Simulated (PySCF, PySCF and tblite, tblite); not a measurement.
# C₆H₁₀S: conformers and averaged spectra, part 2 of 3

PySCF and tblite. Atoms count from 0. Earlier steps stand in the parts before.

## 7. Shieldings, conformer 2: KT3/pcSseg-1 in benzene

The job: settings as JSON, then the geometry in Å.

```
{"job": {"xc": "KT3", "basis": "pcSseg-1", "solvent": "benzene", "kind": "nmr", "pop": false}, "charge": 0, "multiplicity": 1}
S      2.035869    -0.180850    -1.214859
C      0.971447    -0.825668     0.137354
C     -0.319577    -1.410154    -0.423509
C     -1.326168    -0.345237    -0.737836
C     -1.245693     0.897771    -0.291875
C     -0.133721     1.396590     0.577990
C      0.673039     0.246932     1.177726
H      1.076090     0.506505    -1.826975
H      1.585763    -1.614748     0.579292
H     -0.748452    -2.100522     0.311854
H     -0.105248    -1.994305    -1.322534
H     -2.154659    -0.653842    -1.360143
H     -1.998081     1.625650    -0.562946
H     -0.545079     2.016153     1.378446
H      0.523488     2.042173    -0.015072
H      1.605043     0.625576     1.600915
H      0.098941    -0.219994     1.982259
```

Log:

```text
coarse grid: 14344 points
cycle   1  E = -639.3774011803  dE =  6.603e-01  |g| = 5.112e-01  |ddm| = 3.802e+00
cycle   2  E = -639.3070839910  dE =  7.032e-02  |g| = 7.290e-01  |ddm| = 1.358e+00
cycle   3  E = -639.4510539609  dE = -1.440e-01  |g| = 1.094e-01  |ddm| = 8.743e-01
cycle   4  E = -639.4537422752  dE = -2.688e-03  |g| = 3.066e-02  |ddm| = 1.723e-01
cycle   5  E = -639.4539729127  dE = -2.306e-04  |g| = 8.227e-03  |ddm| = 3.884e-02
cycle   6  E = -639.4539883419  dE = -1.543e-05  |g| = 2.755e-03  |ddm| = 1.102e-02
cycle   7  E = -639.4539905158  dE = -2.174e-06  |g| = 2.695e-04  |ddm| = 4.039e-03
final grid: 132720 points
cycle   8  E = -639.4782866535  dE = -2.424e-04  |g| = 6.409e-03  |ddm| = 6.465e-02
cycle   9  E = -639.4782844303  dE =  2.223e-06  |g| = 4.801e-03  |ddm| = 6.754e-03
cycle  10  E = -639.4782876834  dE = -3.253e-06  |g| = 2.887e-03  |ddm| = 7.942e-03
cycle  11  E = -639.4782898841  dE = -2.201e-06  |g| = 2.966e-04  |ddm| = 3.359e-03
cycle  12  E = -639.4782899069  dE = -2.274e-08  |g| = 7.967e-05  |ddm| = 4.046e-04
cycle  13  E = -639.4782899082  dE = -1.272e-09  |g| = 3.498e-05  |ddm| = 1.068e-04
cycle  14  E = -639.4782899085  dE = -2.933e-10  |g| = 1.410e-05  |ddm| = 4.586e-05
converged SCF energy = -639.4782899085

GIAO shielding tensors (ppm)
atom      isotropic    diamagn.    paramagn.     s11        s22        s33       span
  0 S      580.236    1058.530    -478.293    362.353    578.828    799.528    437.175
  1 C      142.266     249.616    -107.350    123.335    141.865    161.597     38.262
  2 C      145.076     248.603    -103.528    125.169    147.477    162.581     37.412
  3 C       64.241     253.776    -189.535    -36.443     72.097    157.068    193.511
  4 C       60.420     253.735    -193.314    -38.749     62.296    157.715    196.465
  5 C      159.494     248.933     -89.438    144.477    161.778    172.228     27.751
  6 C      150.833     247.794     -96.961    138.609    149.493    164.398     25.789
  7 H       29.248      30.939      -1.691     22.012     29.928     35.804     13.792
  8 H       28.666      31.196      -2.530     24.465     26.404     35.129     10.664
  9 H       28.721      29.980      -1.258     25.086     26.118     34.961      9.875
 10 H       29.338      30.169      -0.831     25.162     28.545     34.307      9.146
 11 H       26.102      30.806      -4.703     23.756     26.575     27.977      4.221
 12 H       25.826      30.730      -4.904     23.707     26.763     27.007      3.300
 13 H       29.575      29.199       0.376     25.294     27.433     35.998     10.704
 14 H       28.968      30.354      -1.386     25.358     28.267     33.281      7.923
 15 H       29.985      30.419      -0.434     25.957     28.012     35.985     10.027
 16 H       29.776      31.286      -1.509     25.529     27.433     36.367     10.839
```

Run time: 33 s. Hardware: 1 thread of Arm Neoverse N1, shared host; peak memory 0.86 GiB.

In short: HOMO -5.56 eV, LUMO -0.49 eV; dipole 1.92 D.

## 8. Single-point energy, conformer 2: B3LYP/def2-SVP in benzene

The job, as its differences from that of step 7:

```diff
@@ -1,2 +1,2 @@
-{"job": {"xc": "KT3", "basis": "pcSseg-1", "solvent": "benzene", "kind": "nmr", "pop": false}, "charge": 0, "multiplicity": 1}
+{"job": {"xc": "B3LYP", "basis": "def2-SVP", "solvent": "benzene", "kind": "sp"}, "charge": 0, "multiplicity": 1}
 S      2.035869    -0.180850    -1.214859
```

Log:

```text
coarse grid: 14344 points
cycle   1  E = -632.4292753317  dE =  7.717e-01  |g| = 3.865e-01  |ddm| = 4.379e+00
cycle   2  E = -632.4251639588  dE =  4.111e-03  |g| = 4.246e-01  |ddm| = 1.023e+00
cycle   3  E = -632.4738616549  dE = -4.870e-02  |g| = 5.545e-02  |ddm| = 5.558e-01
cycle   4  E = -632.4745273836  dE = -6.657e-04  |g| = 2.138e-02  |ddm| = 1.359e-01
cycle   5  E = -632.4746350722  dE = -1.077e-04  |g| = 7.695e-03  |ddm| = 3.719e-02
cycle   6  E = -632.4746497173  dE = -1.465e-05  |g| = 1.413e-03  |ddm| = 9.776e-03
cycle   7  E = -632.4746502617  dE = -5.443e-07  |g| = 2.368e-04  |ddm| = 2.198e-03
final grid: 132720 points
cycle   8  E = -632.5592241259  dE = -4.594e-05  |g| = 5.548e-03  |ddm| = 4.665e-02
cycle   9  E = -632.5592181281  dE =  5.998e-06  |g| = 7.359e-03  |ddm| = 1.520e-02
cycle  10  E = -632.5592325476  dE = -1.442e-05  |g| = 6.101e-04  |ddm| = 9.683e-03
cycle  11  E = -632.5592326359  dE = -8.836e-08  |g| = 2.049e-04  |ddm| = 1.191e-03
cycle  12  E = -632.5592326462  dE = -1.029e-08  |g| = 4.221e-05  |ddm| = 2.650e-04
cycle  13  E = -632.5592326466  dE = -4.370e-10  |g| = 1.143e-05  |ddm| = 8.148e-05
converged SCF energy = -632.5592326466
```

Run time: 17 s. Hardware: 1 thread of Arm Neoverse N1, shared host; peak memory 0.63 GiB.

In short: HOMO -6.28 eV, LUMO 0.48 eV; dipole 1.76 D.

## 9. Shieldings, conformer 3: KT3/pcSseg-1 in benzene

The job: settings as JSON, then the geometry in Å.

```
{"job": {"xc": "KT3", "basis": "pcSseg-1", "solvent": "benzene", "kind": "nmr", "pop": false}, "charge": 0, "multiplicity": 1}
S      2.422412    -1.438386     0.079392
C      0.859454    -0.547687    -0.318614
C      0.980614     0.932801     0.012352
C     -0.360239     1.602506    -0.035173
C     -1.507114     0.944945    -0.020427
C     -1.602226    -0.547999     0.046117
C     -0.276291    -1.171872     0.477023
H      3.198782    -0.707303    -0.717646
H      0.683107    -0.688321    -1.388624
H      1.663305     1.426022    -0.685782
H      1.405351     1.047813     1.015651
H     -0.342520     2.682652    -0.073416
H     -2.445731     1.479164    -0.068292
H     -1.891567    -0.929267    -0.939307
H     -2.391482    -0.835529     0.744674
H     -0.106753    -0.985123     1.539619
H     -0.296098    -2.252385     0.322545
```

Log:

```text
coarse grid: 14344 points
cycle   1  E = -639.3773808082  dE =  6.541e-01  |g| = 5.128e-01  |ddm| = 3.814e+00
cycle   2  E = -639.3052352693  dE =  7.215e-02  |g| = 7.314e-01  |ddm| = 1.375e+00
cycle   3  E = -639.4516145735  dE = -1.464e-01  |g| = 1.091e-01  |ddm| = 8.944e-01
cycle   4  E = -639.4543662105  dE = -2.752e-03  |g| = 3.125e-02  |ddm| = 1.738e-01
cycle   5  E = -639.4546033207  dE = -2.371e-04  |g| = 8.688e-03  |ddm| = 3.956e-02
cycle   6  E = -639.4546203691  dE = -1.705e-05  |g| = 2.767e-03  |ddm| = 1.104e-02
cycle   7  E = -639.4546223064  dE = -1.937e-06  |g| = 6.182e-04  |ddm| = 3.899e-03
final grid: 132720 points
cycle   8  E = -639.4785397991  dE = -2.388e-04  |g| = 6.549e-03  |ddm| = 6.179e-02
cycle   9  E = -639.4785359621  dE =  3.837e-06  |g| = 5.581e-03  |ddm| = 7.595e-03
cycle  10  E = -639.4785408670  dE = -4.905e-06  |g| = 3.236e-03  |ddm| = 8.433e-03
cycle  11  E = -639.4785435559  dE = -2.689e-06  |g| = 7.320e-04  |ddm| = 3.451e-03
cycle  12  E = -639.4785437000  dE = -1.442e-07  |g| = 1.329e-04  |ddm| = 7.671e-04
cycle  13  E = -639.4785437039  dE = -3.831e-09  |g| = 6.673e-05  |ddm| = 2.304e-04
cycle  14  E = -639.4785437050  dE = -1.132e-09  |g| = 1.264e-05  |ddm| = 7.746e-05
cycle  15  E = -639.4785437050  dE = -4.547e-11  |g| = 2.161e-06  |ddm| = 1.744e-05
converged SCF energy = -639.4785437050

GIAO shielding tensors (ppm)
atom      isotropic    diamagn.    paramagn.     s11        s22        s33       span
  0 S      545.399    1057.441    -512.042    362.978    477.879    795.340    432.362
  1 C      140.823     248.625    -107.802    122.623    143.535    156.311     33.688
  2 C      140.662     249.833    -109.172    120.610    138.323    163.053     42.444
  3 C       61.252     253.390    -192.138    -36.299     69.195    150.860    187.159
  4 C       60.816     253.553    -192.737    -38.673     63.371    157.751    196.424
  5 C      152.721     248.067     -95.346    144.517    153.297    160.349     15.832
  6 C      152.323     248.454     -96.131    142.795    149.223    164.950     22.155
  7 H       29.828      30.058      -0.230     22.869     27.640     38.976     16.106
  8 H       28.374      32.685      -4.310     23.383     29.090     32.650      9.268
  9 H       29.458      31.246      -1.787     25.120     28.974     34.281      9.160
 10 H       29.281      30.881      -1.600     25.809     29.380     32.653      6.844
 11 H       25.965      30.724      -4.758     23.681     26.994     27.220      3.539
 12 H       25.906      30.285      -4.380     23.933     26.526     27.258      3.326
 13 H       29.285      29.978      -0.693     25.655     27.320     34.881      9.226
 14 H       29.420      29.000       0.420     24.964     27.512     35.786     10.822
 15 H       30.213      31.487      -1.274     26.358     29.818     34.463      8.104
 16 H       29.837      30.356      -0.519     24.619     29.920     34.971     10.352
```

It took 33 s on 1 thread of Arm Neoverse N1, shared host; peak memory 0.75 GiB.

In short: HOMO -5.59 eV, LUMO -0.49 eV; dipole 1.74 D.

## 10. Single-point energy, conformer 3: B3LYP/def2-SVP in benzene

The job, as its differences from that of step 9:

```diff
@@ -1,2 +1,2 @@
-{"job": {"xc": "KT3", "basis": "pcSseg-1", "solvent": "benzene", "kind": "nmr", "pop": false}, "charge": 0, "multiplicity": 1}
+{"job": {"xc": "B3LYP", "basis": "def2-SVP", "solvent": "benzene", "kind": "sp"}, "charge": 0, "multiplicity": 1}
 S      2.422412    -1.438386     0.079392
```

Log:

```text
coarse grid: 14344 points
cycle   1  E = -632.4295463554  dE =  7.640e-01  |g| = 3.892e-01  |ddm| = 4.359e+00
cycle   2  E = -632.4239273225  dE =  5.619e-03  |g| = 4.323e-01  |ddm| = 1.020e+00
cycle   3  E = -632.4748174880  dE = -5.089e-02  |g| = 5.314e-02  |ddm| = 5.581e-01
cycle   4  E = -632.4754106480  dE = -5.932e-04  |g| = 2.283e-02  |ddm| = 1.221e-01
cycle   5  E = -632.4755371510  dE = -1.265e-04  |g| = 7.311e-03  |ddm| = 3.751e-02
cycle   6  E = -632.4755501726  dE = -1.302e-05  |g| = 1.445e-03  |ddm| = 9.198e-03
cycle   7  E = -632.4755507096  dE = -5.371e-07  |g| = 2.126e-04  |ddm| = 2.259e-03
final grid: 132720 points
cycle   8  E = -632.5595893789  dE = -4.322e-05  |g| = 5.463e-03  |ddm| = 4.014e-02
cycle   9  E = -632.5595835041  dE =  5.875e-06  |g| = 7.234e-03  |ddm| = 1.477e-02
cycle  10  E = -632.5595974979  dE = -1.399e-05  |g| = 5.925e-04  |ddm| = 9.290e-03
cycle  11  E = -632.5595975821  dE = -8.423e-08  |g| = 1.984e-04  |ddm| = 1.090e-03
cycle  12  E = -632.5595975916  dE = -9.506e-09  |g| = 4.166e-05  |ddm| = 2.507e-04
cycle  13  E = -632.5595975920  dE = -4.106e-10  |g| = 1.092e-05  |ddm| = 7.219e-05
converged SCF energy = -632.5595975920
```

Run time: 16 s. Hardware: 1 thread of Arm Neoverse N1, shared host; peak memory 0.64 GiB.

This run: HOMO -6.30 eV, LUMO 0.49 eV; dipole 1.62 D.

## 11. Shieldings, conformer 4: KT3/pcSseg-1 in benzene

The job: settings as JSON, then the geometry in Å.

```
{"job": {"xc": "KT3", "basis": "pcSseg-1", "solvent": "benzene", "kind": "nmr", "pop": false}, "charge": 0, "multiplicity": 1}
S      2.538818     0.741492     0.999045
C      1.019050     0.346867     0.035477
C     -0.006789     1.440668     0.297897
C     -1.350739     1.058308    -0.242653
C     -1.676827    -0.176483    -0.584642
C     -0.738795    -1.338519    -0.470798
C      0.452052    -1.008299     0.428090
H      3.253186    -0.291817     0.558398
H      1.306590     0.346698    -1.019558
H      0.323092     2.381211    -0.150280
H     -0.086546     1.611264     1.377466
H     -2.065754     1.863767    -0.332258
H     -2.658393    -0.395887    -0.980763
H     -0.386185    -1.609714    -1.472070
H     -1.273086    -2.204970    -0.073912
H      0.128807    -0.966589     1.470186
H      1.214522    -1.785967     0.340556
```

Log:

```text
coarse grid: 14344 points
cycle   1  E = -639.3777311872  dE =  6.540e-01  |g| = 5.128e-01  |ddm| = 3.807e+00
cycle   2  E = -639.3056217358  dE =  7.211e-02  |g| = 7.313e-01  |ddm| = 1.373e+00
cycle   3  E = -639.4519448766  dE = -1.463e-01  |g| = 1.095e-01  |ddm| = 8.901e-01
cycle   4  E = -639.4547186906  dE = -2.774e-03  |g| = 3.153e-02  |ddm| = 1.753e-01
cycle   5  E = -639.4549615262  dE = -2.428e-04  |g| = 8.564e-03  |ddm| = 3.983e-02
cycle   6  E = -639.4549780211  dE = -1.649e-05  |g| = 2.784e-03  |ddm| = 1.087e-02
cycle   7  E = -639.4549799693  dE = -1.948e-06  |g| = 7.067e-04  |ddm| = 4.031e-03
final grid: 132720 points
cycle   8  E = -639.4786240076  dE = -2.345e-04  |g| = 6.659e-03  |ddm| = 5.695e-02
cycle   9  E = -639.4786200855  dE =  3.922e-06  |g| = 5.696e-03  |ddm| = 8.215e-03
cycle  10  E = -639.4786255360  dE = -5.450e-06  |g| = 3.216e-03  |ddm| = 8.596e-03
cycle  11  E = -639.4786281656  dE = -2.630e-06  |g| = 8.544e-04  |ddm| = 3.516e-03
cycle  12  E = -639.4786283615  dE = -1.958e-07  |g| = 1.300e-04  |ddm| = 8.464e-04
cycle  13  E = -639.4786283649  dE = -3.436e-09  |g| = 6.893e-05  |ddm| = 2.234e-04
cycle  14  E = -639.4786283661  dE = -1.190e-09  |g| = 1.408e-05  |ddm| = 8.187e-05
cycle  15  E = -639.4786283662  dE = -5.150e-11  |g| = 2.681e-06  |ddm| = 1.840e-05
converged SCF energy = -639.4786283662

GIAO shielding tensors (ppm)
atom      isotropic    diamagn.    paramagn.     s11        s22        s33       span
  0 S      545.108    1057.373    -512.265    375.158    456.797    803.368    428.211
  1 C      140.579     248.573    -107.994    122.173    141.786    157.777     35.605
  2 C      148.876     248.865     -99.989    134.140    149.137    163.350     29.211
  3 C       61.640     252.491    -190.851    -35.543     68.724    151.739    187.283
  4 C       60.450     253.603    -193.153    -38.960     62.776    157.534    196.494
  5 C      152.776     248.772     -95.996    144.603    152.155    161.570     16.967
  6 C      143.801     249.251    -105.451    132.098    136.095    163.209     31.111
  7 H       29.940      30.171      -0.231     23.050     27.699     39.071     16.021
  8 H       28.412      32.677      -4.265     23.396     29.083     32.757      9.361
  9 H       29.335      29.762      -0.427     24.574     28.434     34.997     10.424
 10 H       29.614      30.278      -0.664     25.785     29.452     33.604      7.819
 11 H       25.898      30.281      -4.383     23.557     26.913     27.223      3.666
 12 H       25.893      30.212      -4.318     23.910     26.556     27.214      3.304
 13 H       29.351      30.482      -1.131     25.726     27.537     34.790      9.064
 14 H       29.501      29.439       0.061     25.052     27.708     35.742     10.690
 15 H       30.001      31.935      -1.934     26.676     29.697     33.630      6.954
 16 H       29.986      31.988      -2.002     25.019     30.597     34.341      9.322
```

Run time: 34 s. Hardware: 1 thread of Arm Neoverse N1, shared host; peak memory 0.75 GiB.

In short: HOMO -5.58 eV, LUMO -0.55 eV; dipole 1.92 D.

## 12. Single-point energy, conformer 4: B3LYP/def2-SVP in benzene

The job, as its differences from that of step 11:

```diff
@@ -1,2 +1,2 @@
-{"job": {"xc": "KT3", "basis": "pcSseg-1", "solvent": "benzene", "kind": "nmr", "pop": false}, "charge": 0, "multiplicity": 1}
+{"job": {"xc": "B3LYP", "basis": "def2-SVP", "solvent": "benzene", "kind": "sp"}, "charge": 0, "multiplicity": 1}
 S      2.538818     0.741492     0.999045
```

Log:

```text
coarse grid: 14344 points
cycle   1  E = -632.4296176395  dE =  7.640e-01  |g| = 3.892e-01  |ddm| = 4.360e+00
cycle   2  E = -632.4241220228  dE =  5.496e-03  |g| = 4.319e-01  |ddm| = 1.024e+00
cycle   3  E = -632.4748928022  dE = -5.077e-02  |g| = 5.325e-02  |ddm| = 5.556e-01
cycle   4  E = -632.4754868529  dE = -5.941e-04  |g| = 2.309e-02  |ddm| = 1.256e-01
cycle   5  E = -632.4756172055  dE = -1.304e-04  |g| = 7.269e-03  |ddm| = 3.876e-02
cycle   6  E = -632.4756301188  dE = -1.291e-05  |g| = 1.439e-03  |ddm| = 9.194e-03
cycle   7  E = -632.4756306562  dE = -5.373e-07  |g| = 2.147e-04  |ddm| = 2.343e-03
final grid: 132720 points
cycle   8  E = -632.5597041974  dE = -4.039e-05  |g| = 5.393e-03  |ddm| = 3.468e-02
cycle   9  E = -632.5596977321  dE =  6.465e-06  |g| = 7.336e-03  |ddm| = 1.461e-02
cycle  10  E = -632.5597120668  dE = -1.433e-05  |g| = 5.626e-04  |ddm| = 9.450e-03
cycle  11  E = -632.5597121449  dE = -7.803e-08  |g| = 1.805e-04  |ddm| = 1.007e-03
cycle  12  E = -632.5597121527  dE = -7.813e-09  |g| = 3.910e-05  |ddm| = 2.227e-04
cycle  13  E = -632.5597121530  dE = -3.610e-10  |g| = 1.253e-05  |ddm| = 7.254e-05
converged SCF energy = -632.5597121530
```

Run time: 16 s. Hardware: 1 thread of Arm Neoverse N1, shared host; peak memory 0.64 GiB.

In short: HOMO -6.29 eV, LUMO 0.44 eV; dipole 1.76 D.

## 13. Shieldings, conformer 5: KT3/pcSseg-1 in benzene

The job: settings as JSON, then the geometry in Å.

```
{"job": {"xc": "KT3", "basis": "pcSseg-1", "solvent": "benzene", "kind": "nmr", "pop": false}, "charge": 0, "multiplicity": 1}
S      1.604452     0.547775     1.531044
C      1.118835     0.317252    -0.234022
C      0.125288     1.411127    -0.607435
C     -1.259386     1.108315    -0.122667
C     -1.640120    -0.076116     0.324101
C     -0.726041    -1.258377     0.406112
C      0.512847    -1.060321    -0.463232
H      2.456268    -0.476169     1.563254
H      2.040776     0.435692    -0.810801
H      0.109474     1.523195    -1.697708
H      0.456633     2.366794    -0.191627
H     -1.956604     1.933396    -0.162666
H     -2.649432    -0.229715     0.679066
H     -1.256504    -2.162774     0.099273
H     -0.425999    -1.396000     1.450390
H      1.248511    -1.841183    -0.254949
H      0.234005    -1.130861    -1.518042
```

Log:

```text
coarse grid: 14344 points
cycle   1  E = -639.3739496800  dE =  6.614e-01  |g| = 5.191e-01  |ddm| = 3.802e+00
cycle   2  E = -639.2925790462  dE =  8.137e-02  |g| = 7.615e-01  |ddm| = 1.418e+00
cycle   3  E = -639.4503261672  dE = -1.577e-01  |g| = 1.045e-01  |ddm| = 9.297e-01
cycle   4  E = -639.4526972947  dE = -2.371e-03  |g| = 3.275e-02  |ddm| = 1.703e-01
cycle   5  E = -639.4529654096  dE = -2.681e-04  |g| = 8.428e-03  |ddm| = 4.206e-02
cycle   6  E = -639.4529819599  dE = -1.655e-05  |g| = 2.603e-03  |ddm| = 1.010e-02
cycle   7  E = -639.4529834662  dE = -1.506e-06  |g| = 1.076e-03  |ddm| = 3.472e-03
final grid: 132720 points
cycle   8  E = -639.4767394067  dE = -2.357e-04  |g| = 6.980e-03  |ddm| = 5.811e-02
cycle   9  E = -639.4767282881  dE =  1.112e-05  |g| = 7.912e-03  |ddm| = 1.040e-02
cycle  10  E = -639.4767408265  dE = -1.254e-05  |g| = 3.872e-03  |ddm| = 1.085e-02
cycle  11  E = -639.4767446906  dE = -3.864e-06  |g| = 9.141e-04  |ddm| = 3.853e-03
cycle  12  E = -639.4767449182  dE = -2.275e-07  |g| = 1.123e-04  |ddm| = 9.894e-04
cycle  13  E = -639.4767449205  dE = -2.289e-09  |g| = 6.560e-05  |ddm| = 2.005e-04
cycle  14  E = -639.4767449215  dE = -1.074e-09  |g| = 1.270e-05  |ddm| = 7.431e-05
cycle  15  E = -639.4767449216  dE = -4.445e-11  |g| = 1.728e-06  |ddm| = 1.676e-05
converged SCF energy = -639.4767449216

GIAO shielding tensors (ppm)
atom      isotropic    diamagn.    paramagn.     s11        s22        s33       span
  0 S      576.403    1058.432    -482.029    394.806    487.645    846.757    451.951
  1 C      141.040     250.025    -108.985    119.928    141.881    161.313     41.385
  2 C      149.914     248.320     -98.407    138.375    150.867    160.499     22.124
  3 C       63.447     253.058    -189.610    -36.228     69.886    156.684    192.912
  4 C       61.020     252.859    -191.839    -37.308     63.710    156.658    193.967
  5 C      159.198     248.550     -89.352    143.801    161.218    172.576     28.775
  6 C      149.257     248.179     -98.922    139.127    146.251    162.391     23.264
  7 H       30.239      30.989      -0.750     23.246     27.597     39.874     16.628
  8 H       27.904      31.533      -3.629     22.616     26.787     34.307     11.691
  9 H       28.970      29.780      -0.810     24.981     26.708     35.221     10.239
 10 H       29.554      29.861      -0.307     25.012     28.714     34.937      9.925
 11 H       26.051      30.225      -4.175     23.744     26.714     27.694      3.949
 12 H       25.910      30.142      -4.232     23.580     26.939     27.211      3.631
 13 H       29.728      29.290       0.438     25.422     27.665     36.098     10.676
 14 H       28.490      30.000      -1.511     24.141     28.548     32.780      8.640
 15 H       30.220      31.385      -1.165     26.219     28.443     35.999      9.781
 16 H       29.797      31.434      -1.636     25.823     27.382     36.187     10.364
```

It took 33 s on 1 thread of Arm Neoverse N1, shared host; peak memory 0.75 GiB.

Key values: HOMO -5.53 eV, LUMO -0.48 eV; dipole 1.92 D.

## 14. Single-point energy, conformer 5: B3LYP/def2-SVP in benzene

The job, as its differences from that of step 13:

```diff
@@ -1,2 +1,2 @@
-{"job": {"xc": "KT3", "basis": "pcSseg-1", "solvent": "benzene", "kind": "nmr", "pop": false}, "charge": 0, "multiplicity": 1}
+{"job": {"xc": "B3LYP", "basis": "def2-SVP", "solvent": "benzene", "kind": "sp"}, "charge": 0, "multiplicity": 1}
 S      1.604452     0.547775     1.531044
```

Log:

```text
coarse grid: 14344 points
cycle   1  E = -632.4261628385  dE =  7.720e-01  |g| = 3.965e-01  |ddm| = 4.365e+00
cycle   2  E = -632.4172024614  dE =  8.960e-03  |g| = 4.545e-01  |ddm| = 1.079e+00
cycle   3  E = -632.4732658793  dE = -5.606e-02  |g| = 5.157e-02  |ddm| = 6.302e-01
cycle   4  E = -632.4737986355  dE = -5.328e-04  |g| = 2.252e-02  |ddm| = 1.221e-01
cycle   5  E = -632.4739175991  dE = -1.190e-04  |g| = 8.069e-03  |ddm| = 3.803e-02
cycle   6  E = -632.4739339808  dE = -1.638e-05  |g| = 1.262e-03  |ddm| = 9.792e-03
cycle   7  E = -632.4739343485  dE = -3.676e-07  |g| = 4.215e-04  |ddm| = 1.892e-03
final grid: 132720 points
cycle   8  E = -632.5580088105  dE = -4.368e-05  |g| = 5.320e-03  |ddm| = 4.210e-02
cycle   9  E = -632.5580026584  dE =  6.152e-06  |g| = 7.227e-03  |ddm| = 1.493e-02
cycle  10  E = -632.5580164883  dE = -1.383e-05  |g| = 6.015e-04  |ddm| = 9.529e-03
cycle  11  E = -632.5580165752  dE = -8.690e-08  |g| = 2.081e-04  |ddm| = 1.056e-03
cycle  12  E = -632.5580165852  dE = -1.004e-08  |g| = 6.275e-05  |ddm| = 2.753e-04
cycle  13  E = -632.5580165860  dE = -8.102e-10  |g| = 3.031e-05  |ddm| = 1.034e-04
converged SCF energy = -632.5580165860
```

It took 16 s on 1 thread of Arm Neoverse N1, shared host; peak memory 0.64 GiB.

In short: HOMO -6.26 eV, LUMO 0.52 eV; dipole 1.75 D.

(Part 2 of 3 ends here.)
